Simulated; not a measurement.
# KRe: what a guessed cell relaxes into, part 2 of 2

Aim: relax a trial structure of KRe and see where it ends.

DFT PBE, scalar-relativistic, plane waves, PAW. Earlier steps stand in the parts before.

### Step 5. Full relaxation

The end of the coarse run is made exact in the group found at a tolerance of 0.06 Å and reduced to its primitive cell.

The input, input.yaml:

```yaml
crystal:
  lattice:
    - [2.8089058863, 0.0, 0.0]
    - [-1.4044529431, 2.4325838544, 0.0]
    - [0.0, 0.0, 12.0410404689]
  atoms:
    - { symbol: K, position: [0.0, 0.0, 0.0] }
    - { symbol: K, position: [0.0, 0.0, 0.5] }
    - { symbol: Re, position: [0.6666666667, 0.3333333333, 0.75] }
    - { symbol: Re, position: [0.3333333333, 0.6666666667, 0.25] }
basis:
  ecutwfc: 420
kpoints:
  mp_grid: { grid: [18, 18, 4] }
hamiltonian:
  xc: pbe
scf:
  occupations: { method: gaussian, width: 0.1 }
output:
  forces: true
  stress: true
  eigenvalues: true
relax:
  adjacent_minimum: "off"
  f_tol: 0.01
  max_steps: 80
  cell: { stress_tol: 0.05 }
```

Command:

```bash
dft run input.yaml --threads 1 --pin off --max-ram 2048MiB --backend cpu --events-out ev --progress --plain --runs-dir out
```

The log of the run:

```text
Warning: RAYON_NUM_THREADS=1 ignored (pool sized by the plan → 1); use --threads N
Engine: dft, aarch64-unknown-linux-gnu
Pseudopotentials: kind: paw
Pseudopotential: K, paw, valence charge 9, recommended cutoff 420 eV (normal), K.paw
Pseudopotential: Re, paw, valence charge 15, recommended cutoff 420 eV (normal), Re.paw
Functional definition: PBE
  parameter kappa = 0.804
  parameter beta = 0.06672455060314922
  exchange = pbe_x(kappa = kappa, mu = beta*pi^2/3)
  correlation = pbe_c(beta = beta)
Crystal: 4 atoms, lattice volume = 82.275 Å³
Basis set: ecut = 420 eV, 1637 PW (Γ), exchange–correlation on 40×40×162 points (8 copies of the dense FFT grid, shifted against one another)
Bands: 29, of which v1, the nominal top of the filled ones, is band 24 counted from 1 (23 counted from 0)
Symmetry: 24 space group operations
Space group: P63/mmc (ITA 194), of the structure as read, at distance tolerance 4.3e-5 Å
k-points: 111 of 1296
Non-local potential: K, projectors of the file, l = 0: 3, l = 1: 2, l = 2: 2
Non-local potential: Re, projectors of the file, l = 0: 3, l = 1: 2, l = 2: 2, l = 3: 1
PAW form: soft (Blöchl's): semilocal exchange-correlation on the pseudo side does not see the compensation charge
PAW one-centre angular grid: K, 110 points (default); XC on 64 Gauss nodes
PAW one-centre angular grid: Re, 590 points (default); XC on 64 Gauss nodes
Initial density: superposition of atomic densities (neutral atoms: chi_scale 0, normalization atom), corrected by the library's trained network
Initial wavefunctions: pseudopotential atomic-orbital guess
Functional: x = pbe(κ = 0.804, μ = 0.2195149727645171), c = pbe(β = 0.06672455060314922)
SCF iter   1: F=—  HF=-24806.191650 eV  |F-HF|=—  |Δ(HF+E_count)|=         —  Δρ=1.31e-2  dr2=6.78e-1  ethr=1.77e-3  ⟨swp⟩=5.4  Hψ=12814  notcnv=0
preconditioner: auto → none  [metal: Δε(μ)=0.010 eV  Ē_g=9.813 eV  σ=0.100 eV  W_gap=0.05  n_scr=8 (ndim 8)  ℏωp=21.7 eV  f_vac=0.000  D(μ)=2.81/eV (n_scr^D=8)  sad-step TF]
SCF iter   2: F=—  HF=-24806.149221 eV  |F-HF|=—  |Δ(HF+E_count)|=   4.24e-2  Δρ=1.03e-2  dr2=4.79e-1  ethr=1.41e-3  ⟨swp⟩=1.0  Hψ=4107  notcnv=0
SCF iter   3: F=—  HF=-24806.064894 eV  |F-HF|=—  |Δ(HF+E_count)|=   8.43e-2  Δρ=3.83e-3  dr2=6.73e-2  ethr=9.98e-4  ⟨swp⟩=2.0  Hψ=4463  notcnv=0  defer=15
SCF iter   4: F=—  HF=-24806.050589 eV  |F-HF|=—  |Δ(HF+E_count)|=   1.43e-2  Δρ=4.46e-4  dr2=1.61e-4  ethr=1.40e-4  ⟨swp⟩=2.0  Hψ=4317  notcnv=0  defer=29
SCF iter   5: F=—  HF=-24806.050642 eV  |F-HF|=—  |Δ(HF+E_count)|=   5.34e-5  Δρ=2.54e-4  dr2=4.49e-5  ethr=3.35e-7  ⟨swp⟩=2.1  Hψ=5262  notcnv=0  defer=48
SCF iter   6: F=—  HF=-24806.050623 eV  |F-HF|=—  |Δ(HF+E_count)|=   1.86e-5  Δρ=4.86e-5  dr2=1.32e-6  ethr=9.36e-8  ⟨swp⟩=2.9  Hψ=5800  notcnv=0  defer=58
SCF iter   7: F=—  HF=-24806.050623 eV  |F-HF|=—  |Δ(HF+E_count)|=   1.87e-7  Δρ=1.17e-5  dr2=1.23e-7  ethr=2.08e-10  ⟨swp⟩=8.3  Hψ=15134  notcnv=0
SCF iter   8: F=-24806.050623 eV  HF=-24806.050623 eV  |F-HF|=1.22e-9  |Δ(HF+E_count)|=   4.54e-8  Δρ=2.00e-6  dr2=2.59e-9  ethr=2.08e-10  ⟨swp⟩=4.0  Hψ=10061  notcnv=0
SCF 1 converged in 8 iterations: F = -24806.050623 eV  dr2 = 2.59e-9
relax step   1: F+E_penalty+E_count = -24806.05062310 eV  Δ(F+E_penalty+E_count) = +0.000e0 eV  max|allowed force component| = 6.939e-18 eV/Å  Δτ_max = 0.0000 Å  P = -1.784 GPa  Ω = 82.275 Å³  (8 SCF iters, dr2 threshold 1.00e-7 eV, accepted)
Crystal: 4 atoms, lattice volume = 79.623 Å³
Basis set: ecut = 420 eV, 1571 PW (Γ), exchange–correlation on 40×40×162 points (8 copies of the dense FFT grid, shifted against one another)
Initial density: handed on by an earlier stage of this run
Initial wavefunctions: those handed on with the density
iter 1 solved again at ethr=4.61e-5 eV; its pass at ethr=3.10e-3 eV (dr2=2.21e-2 eV) is discarded
SCF iter   1: F=—  HF=-24806.050828 eV  |F-HF|=—  |Δ(HF+E_count)|=         —  Δρ=3.22e-3  dr2=2.21e-2  ethr=4.61e-5  ⟨swp⟩=1.0  Hψ=17180  notcnv=0
preconditioner: auto → none  [metal: Δε(μ)=0.008 eV  Ē_g=9.886 eV  σ=0.100 eV  W_gap=0.05  n_scr=8 (ndim 8)  ℏωp=22.0 eV  f_vac=0.000  D(μ)=3.61/eV (n_scr^D=40)]
SCF iter   2: F=—  HF=-24806.046684 eV  |F-HF|=—  |Δ(HF+E_count)|=   4.14e-3  Δρ=8.84e-4  dr2=3.42e-4  ethr=4.61e-5  ⟨swp⟩=2.0  Hψ=3925  notcnv=0
SCF iter   3: F=—  HF=-24806.046681 eV  |F-HF|=—  |Δ(HF+E_count)|=   2.95e-6  Δρ=4.01e-4  dr2=4.45e-5  ethr=7.12e-7  ⟨swp⟩=2.0  Hψ=4761  notcnv=0
SCF iter   4: F=—  HF=-24806.046708 eV  |F-HF|=—  |Δ(HF+E_count)|=   2.68e-5  Δρ=1.14e-4  dr2=4.16e-6  ethr=9.26e-8  ⟨swp⟩=2.3  Hψ=4313  notcnv=0
iter 5 did not close the SCF: its close was put off for the readings that it lacked (scf_convergence_deferred on its scf_iter line)
SCF iter   5: F=-24806.046710 eV  HF=-24806.046710 eV  |F-HF|=6.80e-8  |Δ(HF+E_count)|=   2.17e-6  Δρ=1.85e-5  dr2=8.91e-8  ethr=8.66e-9  ⟨swp⟩=2.1  Hψ=4790  notcnv=0
SCF iter   6: F=-24806.046710 eV  HF=-24806.046710 eV  |F-HF|=1.39e-9  |Δ(HF+E_count)|=   8.76e-8  Δρ=2.66e-6  dr2=1.86e-9  ethr=1.86e-10  ⟨swp⟩=2.1  Hψ=11233  notcnv=0
SCF 2 converged in 6 iterations: F = -24806.046710 eV  dr2 = 1.86e-9
relax step   2: F+E_penalty+E_count = -24806.04671050 eV  Δ(F+E_penalty+E_count) = +3.913e-3 eV  max|allowed force component| = 1.099e-17 eV/Å  Δτ_max = 0.0000 Å  P = +2.199 GPa  Ω = 79.623 Å³  energy of the carried Pulay correction = +9.746e-4 eV  (6 SCF iters, dr2 threshold 4.00e-7 eV, rejected (line search))
Crystal: 4 atoms, lattice volume = 80.925 Å³
Basis set: ecut = 420 eV, 1625 PW (Γ), exchange–correlation on 40×40×162 points (8 copies of the dense FFT grid, shifted against one another)
iter 1 solved again at ethr=1.20e-5 eV; its pass at ethr=3.10e-3 eV (dr2=5.74e-3 eV) is discarded
SCF iter   1: F=—  HF=-24806.064598 eV  |F-HF|=—  |Δ(HF+E_count)|=         —  Δρ=1.75e-3  dr2=6.07e-3  ethr=1.20e-5  ⟨swp⟩=1.2  Hψ=15761  notcnv=0
preconditioner: auto → none  [metal: Δε(μ)=0.013 eV  Ē_g=9.761 eV  σ=0.100 eV  W_gap=0.08  n_scr=8 (ndim 8)  ℏωp=21.8 eV  f_vac=0.000  D(μ)=3.69/eV (n_scr^D=40)]
SCF iter   2: F=—  HF=-24806.063410 eV  |F-HF|=—  |Δ(HF+E_count)|=   1.19e-3  Δρ=5.04e-4  dr2=9.27e-5  ethr=1.20e-5  ⟨swp⟩=2.0  Hψ=3936  notcnv=0
SCF iter   3: F=—  HF=-24806.063410 eV  |F-HF|=—  |Δ(HF+E_count)|=   7.85e-7  Δρ=2.19e-4  dr2=1.41e-5  ethr=1.93e-7  ⟨swp⟩=2.1  Hψ=4973  notcnv=0
SCF iter   4: F=—  HF=-24806.063420 eV  |F-HF|=—  |Δ(HF+E_count)|=   9.25e-6  Δρ=6.79e-5  dr2=1.36e-6  ethr=2.95e-8  ⟨swp⟩=2.2  Hψ=4052  notcnv=0
SCF iter   5: F=—  HF=-24806.063423 eV  |F-HF|=—  |Δ(HF+E_count)|=   3.85e-6  Δρ=1.14e-5  dr2=3.66e-8  ethr=2.84e-9  ⟨swp⟩=2.0  Hψ=4729  notcnv=0
SCF iter   6: F=—  HF=-24806.063423 eV  |F-HF|=—  |Δ(HF+E_count)|=   2.86e-8  Δρ=1.53e-6  dr2=6.82e-10  ethr=7.63e-11  ⟨swp⟩=2.1  Hψ=5667  notcnv=0
SCF iter   7: F=-24806.063423 eV  HF=-24806.063423 eV  |F-HF|=1.82e-11  |Δ(HF+E_count)|=  5.53e-10  Δρ=1.66e-7  dr2=1.17e-11  ethr=1.00e-12  ⟨swp⟩=5.0  Hψ=12177  notcnv=0
the search or the solves at the SCF's close seem to have found levels that the self-consistency loop had missed (the run counts 5). By its estimate they hold under 1e-12 electrons; where the run keeps them, the occupations were computed again with them
SCF 3 converged in 7 iterations: F = -24806.063423 eV  dr2 = 1.17e-11
relax step   3: F+E_penalty+E_count = -24806.06342348 eV  Δ(F+E_penalty+E_count) = -1.280e-2 eV  max|allowed force component| = 2.891e-17 eV/Å  Δτ_max = 0.0000 Å  P = +0.025 GPa  Ω = 80.925 Å³  energy of the carried Pulay correction = +4.909e-4 eV  (7 SCF iters, accepted)
Crystal: 4 atoms, lattice volume = 81.456 Å³
iter 1 solved again at ethr=5.62e-7 eV; its pass at ethr=3.10e-3 eV (dr2=2.70e-4 eV) is discarded
SCF iter   1: F=—  HF=-24806.061547 eV  |F-HF|=—  |Δ(HF+E_count)|=         —  Δρ=5.50e-4  dr2=2.71e-4  ethr=5.62e-7  ⟨swp⟩=2.1  Hψ=18442  notcnv=0
preconditioner: auto → none  [metal: Δε(μ)=0.011 eV  Ē_g=9.780 eV  σ=0.100 eV  W_gap=0.06  n_scr=8 (ndim 8)  ℏωp=21.8 eV  f_vac=0.000  D(μ)=3.72/eV (n_scr^D=40)]
SCF iter   2: F=—  HF=-24806.061526 eV  |F-HF|=—  |Δ(HF+E_count)|=   2.15e-5  Δρ=2.48e-4  dr2=1.64e-5  ethr=5.62e-7  ⟨swp⟩=2.0  Hψ=3985  notcnv=0
SCF iter   3: F=—  HF=-24806.061536 eV  |F-HF|=—  |Δ(HF+E_count)|=   1.04e-5  Δρ=1.18e-4  dr2=3.18e-6  ethr=3.41e-8  ⟨swp⟩=2.1  Hψ=3729  notcnv=0
iter 4 did not close the SCF: its close was put off for the readings that it lacked (scf_convergence_deferred on its scf_iter line)
SCF iter   4: F=-24806.061539 eV  HF=-24806.061539 eV  |F-HF|=3.71e-8  |Δ(HF+E_count)|=   2.63e-6  Δρ=9.65e-6  dr2=5.69e-8  ethr=6.62e-9  ⟨swp⟩=2.1  Hψ=4056  notcnv=0
iter 5 did not close the SCF: its close was put off for the readings that it lacked (scf_convergence_deferred on its scf_iter line)
SCF iter   5: F=-24806.061539 eV  HF=-24806.061539 eV  |F-HF|=1.35e-10  |Δ(HF+E_count)|=   1.07e-8  Δρ=1.80e-6  dr2=1.21e-9  ethr=1.18e-10  ⟨swp⟩=2.0  Hψ=4943  notcnv=0
SCF iter   6: F=-24806.061539 eV  HF=-24806.061539 eV  |F-HF|=6.18e-11  |Δ(HF+E_count)|=  1.31e-10  Δρ=3.18e-7  dr2=7.00e-11  ethr=2.53e-12  ⟨swp⟩=1.0  Hψ=8643  notcnv=0
the search or the solves at the SCF's close seem to have found levels that the self-consistency loop had missed (the run counts 1). By its estimate they hold under 1e-12 electrons; where the run keeps them, the occupations were computed again with them
SCF 4 converged in 6 iterations: F = -24806.061539 eV  dr2 = 7.00e-11
relax step   4: F+E_penalty+E_count = -24806.06153871 eV  Δ(F+E_penalty+E_count) = +1.885e-3 eV  max|allowed force component| = 2.313e-18 eV/Å  Δτ_max = 0.0000 Å  P = -0.388 GPa  Ω = 81.456 Å³  energy of the carried Pulay correction = +3.011e-4 eV  (6 SCF iters, dr2 threshold 2.37e-7 eV, rejected (line search))
Crystal: 4 atoms, lattice volume = 80.988 Å³
iter 1 solved again at ethr=4.62e-7 eV; its pass at ethr=3.10e-3 eV (dr2=2.22e-4 eV) is discarded
SCF iter   1: F=—  HF=-24806.063563 eV  |F-HF|=—  |Δ(HF+E_count)|=         —  Δρ=4.51e-4  dr2=2.18e-4  ethr=4.62e-7  ⟨swp⟩=2.5  Hψ=18102  notcnv=0
preconditioner: auto → none  [metal: Δε(μ)=0.016 eV  Ē_g=9.780 eV  σ=0.100 eV  W_gap=0.09  n_scr=8 (ndim 8)  ℏωp=21.8 eV  f_vac=0.000  D(μ)=3.67/eV (n_scr^D=40)]
SCF iter   2: F=—  HF=-24806.063540 eV  |F-HF|=—  |Δ(HF+E_count)|=   2.22e-5  Δρ=1.98e-4  dr2=1.04e-5  ethr=4.55e-7  ⟨swp⟩=2.0  Hψ=4007  notcnv=0
SCF iter   3: F=—  HF=-24806.063544 eV  |F-HF|=—  |Δ(HF+E_count)|=   4.01e-6  Δρ=9.58e-5  dr2=2.10e-6  ethr=2.16e-8  ⟨swp⟩=2.3  Hψ=4088  notcnv=0
SCF iter   4: F=—  HF=-24806.063547 eV  |F-HF|=—  |Δ(HF+E_count)|=   2.73e-6  Δρ=8.43e-6  dr2=4.77e-8  ethr=4.37e-9  ⟨swp⟩=2.2  Hψ=4282  notcnv=0
SCF iter   5: F=—  HF=-24806.063547 eV  |F-HF|=—  |Δ(HF+E_count)|=   1.30e-8  Δρ=1.61e-6  dr2=8.80e-10  ethr=9.95e-11  ⟨swp⟩=2.0  Hψ=5002  notcnv=0
SCF iter   6: F=—  HF=-24806.063547 eV  |F-HF|=—  |Δ(HF+E_count)|=  6.55e-11  Δρ=3.48e-7  dr2=9.22e-11  ethr=1.00e-12  ⟨swp⟩=5.0  Hψ=12808  notcnv=0
SCF iter   7: F=-24806.063547 eV  HF=-24806.063547 eV  |F-HF|=3.64e-12  |Δ(HF+E_count)|=  2.55e-11  Δρ=8.26e-8  dr2=4.00e-12  ethr=1.00e-12  ⟨swp⟩=4.0  Hψ=10269  notcnv=0
the search or the solves at the SCF's close seem to have found levels that the self-consistency loop had missed (the run counts 1). By its estimate they hold under 1e-12 electrons; where the run keeps them, the occupations were computed again with them
SCF 5 converged in 7 iterations: F = -24806.063547 eV  dr2 = 4.00e-12
relax step   5: F+E_penalty+E_count = -24806.06354708 eV  Δ(F+E_penalty+E_count) = -1.236e-4 eV  max|allowed force component| = 2.313e-17 eV/Å  Δτ_max = 0.0000 Å  P = +0.001 GPa  Ω = 80.988 Å³  energy of the carried Pulay correction = +4.686e-4 eV  (7 SCF iters, accepted)
Initial wavefunctions: pseudopotential atomic-orbital guess (no wavefunctions were taken with the density)
iter 1 solved again at ethr=1.54e-6 eV; its pass at ethr=3.10e-3 eV (dr2=7.38e-4 eV) is discarded
SCF iter   1: F=—  HF=-24806.063067 eV  |F-HF|=—  |Δ(HF+E_count)|=         —  Δρ=4.57e-5  dr2=2.32e-7  ethr=1.54e-6  ⟨swp⟩=2.8  Hψ=19681  notcnv=0
eigensolver tolerance schedule: the retry pair's looser diagonalisation over-reported the residual by 3183.97 of it (diagonalisation noise at an unbounded share of the residual, at the tolerance the schedule requests for it); recorded, not acted on — ethr = c·dr2/N_el stays at c = 1.0e-1
preconditioner: auto → none  [metal: Δε(μ)=0.017 eV  Ē_g=9.778 eV  σ=0.100 eV  W_gap=0.10  n_scr=8 (ndim 8)  ℏωp=21.8 eV  f_vac=0.000  D(μ)=3.68/eV (n_scr^D=40)]
SCF iter   2: F=—  HF=-24806.063066 eV  |F-HF|=—  |Δ(HF+E_count)|=   1.60e-6  Δρ=2.15e-5  dr2=4.84e-8  ethr=4.83e-10  ⟨swp⟩=2.7  Hψ=6281  notcnv=0
SCF iter   3: F=—  HF=-24806.063066 eV  |F-HF|=—  |Δ(HF+E_count)|=   2.58e-8  Δρ=3.58e-6  dr2=8.81e-9  ethr=1.01e-10  ⟨swp⟩=2.0  Hψ=5902  notcnv=0
SCF iter   4: F=—  HF=-24806.063066 eV  |F-HF|=—  |Δ(HF+E_count)|=   1.03e-9  Δρ=1.24e-6  dr2=3.46e-10  ethr=1.84e-11  ⟨swp⟩=2.1  Hψ=4490  notcnv=0
iter 5 did not close the SCF: its close was put off for the readings that it lacked (scf_convergence_deferred on its scf_iter line)
SCF iter   5: F=-24806.063066 eV  HF=-24806.063066 eV  |F-HF|=1.09e-11  |Δ(HF+E_count)|=  1.49e-10  Δρ=2.35e-7  dr2=2.94e-11  ethr=1.00e-12  ⟨swp⟩=2.0  Hψ=4097  notcnv=0
SCF iter   6: F=-24806.063066 eV  HF=-24806.063066 eV  |F-HF|=7.28e-12  |Δ(HF+E_count)|=  1.09e-11  Δρ=5.80e-8  dr2=2.13e-12  ethr=1.00e-12  ⟨swp⟩=3.0  Hψ=10173  notcnv=0
SCF 6 converged in 6 iterations: F = -24806.063066 eV  dr2 = 2.13e-12
relax step   6: F+E_penalty+E_count = -24806.06306584 eV  Δ(F+E_penalty+E_count) = +4.812e-4 eV  max|allowed force component| = 1.850e-17 eV/Å  Δτ_max = 0.0000 Å  P = +0.002 GPa  Ω = 80.988 Å³  stress off target by 9.92e-3 GPa  SCF on the basis re-selected at this cell (its energy is not comparable with the rows above)  (6 SCF iters)
basis re-selected at this cell: Δ(F+E_penalty+E_count) = +4.812e-4 eV, ΔP = +0.000 GPa vs the last step (what re-selecting the basis moved, of the pressure what is left beyond the Pulay correction that the steps carried, after the strain that the cell walked since its last selection, with what the two solves' SCF thresholds leave and, on support functions, any second-order correction that the steps lacked; it is no measure of the basis error at this ecutwfc). This SCF's stress stands 9.92e-3 GPa from its target on what of the cell is left free (relax.cell.stress_tol is 5.00e-2 GPa) and its largest allowed force component is 1.85e-17 eV/Å (relax.f_tol is 1.00e-2 eV/Å): within both
SCF converged after 6 iterations
Free energy (F): -24806.063066 eV
Harris-Foulkes:  -24806.063066 eV  (|F-HF|=7.28e-12)
Internal energy: -24806.044669 eV  (E = F + TS)
E sigma→0 (E₀):  -24806.053867 eV
Entropy (-TS):   -0.018397 eV (-4.599 meV/atom)
Fermi energy:    13.737996 eV
--- Per-component energies (eV) ---
  E_band       = -510.387671
  E_kinetic    = 1583.624114
  E_local      = -3468.851145  (includes V_loc(G=0)·N_el)
  E_nonlocal   = 128.884439
  E_hartree    = 1262.820923
  E_xc         = -1074.504189
  E_vxc        = -933.309714  (∫ρ·V_xc dr)
  E_paw        = -18883.000408  (= ΣΔE_a)
  E_vpaw       = -346.377082  (= ΣTr[D̂ρ^β])
  E_aug_tail   = -0.000151  (compensation charges beyond the density's cutoff)
  E_ewald      = -4355.018251
  E_smearing   = -0.018397  (= −TS)
  E_closure    = -0.000000  (closes the sum)
  Σ components = -24806.063066   (vs F -24806.063066, Δ=0.00e0)
--- Forces (eV/Å), atoms counted from 1 ---
  atom   1  K      0.00000000     0.00000000     0.00000000
  atom   2  K      0.00000000    -0.00000000     0.00000000
  atom   3  Re    -0.00000000     0.00000000     0.00000000
  atom   4  Re     0.00000000    -0.00000000     0.00000000
  max |Σ_I F_I| component: 2.31e-18 eV/Å
--- Stress (GPa, compression-positive) ---
       -0.002552      -0.000000       0.000000
        0.000000      -0.002552       0.000000
        0.000000       0.000000       0.009918
  P = ⅓ Tr σ = 0.0016 GPa (0.016 kbar)
--- Band table (eV; the first three rows and the last of 111) ---
  k-point 0: bands = ["-65.9258", "-65.9258", "-27.7328", "-27.7327", "-27.3729", "-27.3729", "-27.3729", "-27.3729", "-19.2312", "-19.2294", "-2.3447", "-2.2970", "-0.7156", "-0.7156", "-0.7155", "-0.7155", "6.7341", "7.0459", "10.9956", "11.9113", "12.1012", "12.9849", "12.9849", "12.9892", "12.9892", "14.1851", "15.7474", "15.9581", "15.9581"]
  k-point 1: bands = ["-65.9258", "-65.9258", "-27.7328", "-27.7326", "-27.3729", "-27.3729", "-27.3729", "-27.3729", "-19.2309", "-19.2297", "-2.3378", "-2.3041", "-0.7156", "-0.7156", "-0.7156", "-0.7156", "6.7781", "6.9985", "11.0491", "11.5268", "12.6294", "12.9855", "12.9855", "12.9886", "12.9886", "13.9166", "15.8250", "15.9622", "15.9622"]
  k-point 2: bands = ["-65.9258", "-65.9258", "-27.7327", "-27.7327", "-27.3729", "-27.3729", "-27.3729", "-27.3729", "-19.2303", "-19.2303", "-2.3210", "-2.3210", "-0.7156", "-0.7156", "-0.7156", "-0.7156", "6.8866", "6.8866", "11.2189", "11.2189", "12.9870", "12.9870", "12.9870", "12.9870", "13.3109", "13.3109", "15.9413", "15.9413", "15.9724"]
  k-point 110: bands = ["-65.8526", "-65.8526", "-27.9377", "-27.9377", "-27.9372", "-27.9372", "-27.6044", "-27.6044", "-18.2003", "-18.2003", "-3.2248", "-3.2248", "-3.2215", "-3.2215", "-1.3623", "-1.3623", "12.0573", "12.0573", "12.0997", "12.0997", "12.1272", "12.1272", "12.2964", "12.2964", "13.5282", "13.5282", "16.8900", "16.8900", "18.3617"]
--- Relaxed structure (5 steps of the walk, 3 accepted, 1 SCFs on fresh bases) ---
  F+E_penalty+E_count = -24806.06306584 eV   max|allowed force component| = 1.850e-17 eV/Å   (the final SCF, on the basis selected at the relaxed cell)
  cell:  # Å, volume = 80.9882 Å³
    - [2.7847164318048905, -2.8618937698049054e-11, 0.0]
    - [-1.3923582158776606, 2.411635172293301, 0.0]
    - [0.0, 0.0, 12.05949545262082]
  atoms:
    - { symbol: K, position: [9.142017199804212e-35, 1.0848791960046945e-45, 4.230372671464483e-39] }
    - { symbol: K, position: [1.160430587255921e-34, 2.639073045727966e-35, 0.49999999999999994] }
    - { symbol: Re, position: [0.6666666666666667, 0.3333333333333333, 0.7499999999999999] }
    - { symbol: Re, position: [0.3333333333333333, 0.6666666666666667, 0.24999999999999997] }
```

Run time: 87 s. Hardware: 1 thread of Arm Neoverse V1, shared host; peak memory 0.48 GiB.

The steps of the relaxation:

```csv
step,E - E(step 1) (eV/cell),largest force component (eV/Å),pressure (GPa),volume (Å³)
1,0.0000,0.0000,-1.78,82.28
2,0.0039,0.0000,2.20,79.62
3,-0.0128,0.0000,0.02,80.93
4,-0.0109,0.0000,-0.39,81.46
5,-0.0129,0.0000,0.00,80.99
6,-0.0124,0.0000,0.00,80.99
```

Step 1 is the start. Step 6 repeats the geometry before it on a plane-wave basis chosen anew for that cell, so its energy need not be comparable with the rows above. Steps 2, 4 were tried and not accepted.

|  | before | after | change |
| --- | --- | --- | --- |
| a (Å) | 2.809 | 2.785 | -0.9 % |
| b (Å) | 2.809 | 2.785 | -0.9 % |
| c (Å) | 12.041 | 12.059 | +0.2 % |
| volume (Å³/atom) | 20.57 | 20.25 | -1.6 % |
| shortest distance (Å) | 2.809 | 2.785 | -0.9 % |
| space group (0.01 Å) | P6_3/mmc | P6_3/mmc | same |

The run keeps the 24 symmetry operations of the start, so it could not have lowered the symmetry.

### Step 6. Changing settings: preconditioner ldos

The input, input.yaml:

```yaml
crystal:
  lattice:
    - [2.7847164318, 0.0, 0.0]
    - [-1.3923582159, 2.4116351723, 0.0]
    - [0.0, 0.0, 12.0594954526]
  atoms:
    - { symbol: K, position: [0.0, 0.0, 0.0] }
    - { symbol: K, position: [0.0, 0.0, 0.5] }
    - { symbol: Re, position: [0.6666666667, 0.3333333333, 0.75] }
    - { symbol: Re, position: [0.3333333333, 0.6666666667, 0.25] }
basis:
  ecutwfc: 420
kpoints:
  mp_grid: { grid: [18, 18, 4] }
hamiltonian:
  xc: pbe
scf:
  occupations: { method: gaussian, width: 0.1 }
  mixing: { preconditioner: ldos }
output:
  forces: true
  eigenvalues: true
  stress: true
```

Command:

```bash
dft run input.yaml --threads 1 --pin off --max-ram 2048MiB --backend cpu --events-out ev --progress --plain --runs-dir out
```

The log of the run, shortened:

```text
Warning: RAYON_NUM_THREADS=1 ignored (pool sized by the plan → 1); use --threads N
[...]
[... 4 set-up lines as earlier in the session ...]
[...]
Crystal: 4 atoms, lattice volume = 80.988 Å³
[...]
--- Forces (eV/Å), atoms counted from 1 ---
  atom   1  K     -0.00000000    -0.00000000     0.00000000
  atom   2  K      0.00000000     0.00000000     0.00000000
  atom   3  Re     0.00000000    -0.00000000     0.00000000
  atom   4  Re     0.00000000     0.00000000     0.00000000
[...]
--- Stress (GPa, compression-positive) ---
       -0.002579       0.000000       0.000000
        0.000000      -0.002579       0.000000
        0.000000       0.000000       0.009855
  P = ⅓ Tr σ = 0.0016 GPa (0.016 kbar)
--- Band table (eV; the first three rows and the last of 111) ---
[...]
```

It took 16 s on 1 thread of Arm Neoverse V1, shared host; peak memory 0.46 GiB.

| run | ending | energy change | pressure (GPa) | gap (eV) | force (eV/Å) | cycles | time |
| --- | --- | --- | --- | --- | --- | --- | --- |
| step 5 | converged | 0 | 0.0 | 0.00 | 0.00 | - | 87 s |
| variant | converged | 0.0 meV/atom | 0.0 | 0.00 | 0.00 | 7 | 16 s |

With the changed mixing the energy agrees within 0.5 meV/atom.

### Step 7. Outcome

The summary covers parts 1 to 2. Changes of volume or cell count from the first structure of part 1.

| quantity | value |
| --- | --- |
| symmetry at the end (tolerance 0.05 Å) | space group P6_3/mmc (No. 194) |
| conventional cell | a = 2.785 Å, b = 2.785 Å, c = 12.059 Å, α = 90.00°, β = 90.00°, γ = 120.00° |
| volume | 20.25 Å³/atom |
| energy over the elements | +1.42 eV/atom |
| gap on the mesh | none (metal) |

What this shows: The space group P6_3/mmc (No. 194) is kept, and the volume per atom shrinks by 51.3 % from the first guess. The formation energy is positive, so the separate elements lie lower. No finished test with a distortion of lower symmetry is shown, so the end may be a saddle point. Spin-orbit coupling is left out for Re. Other magnetic orders were not searched.
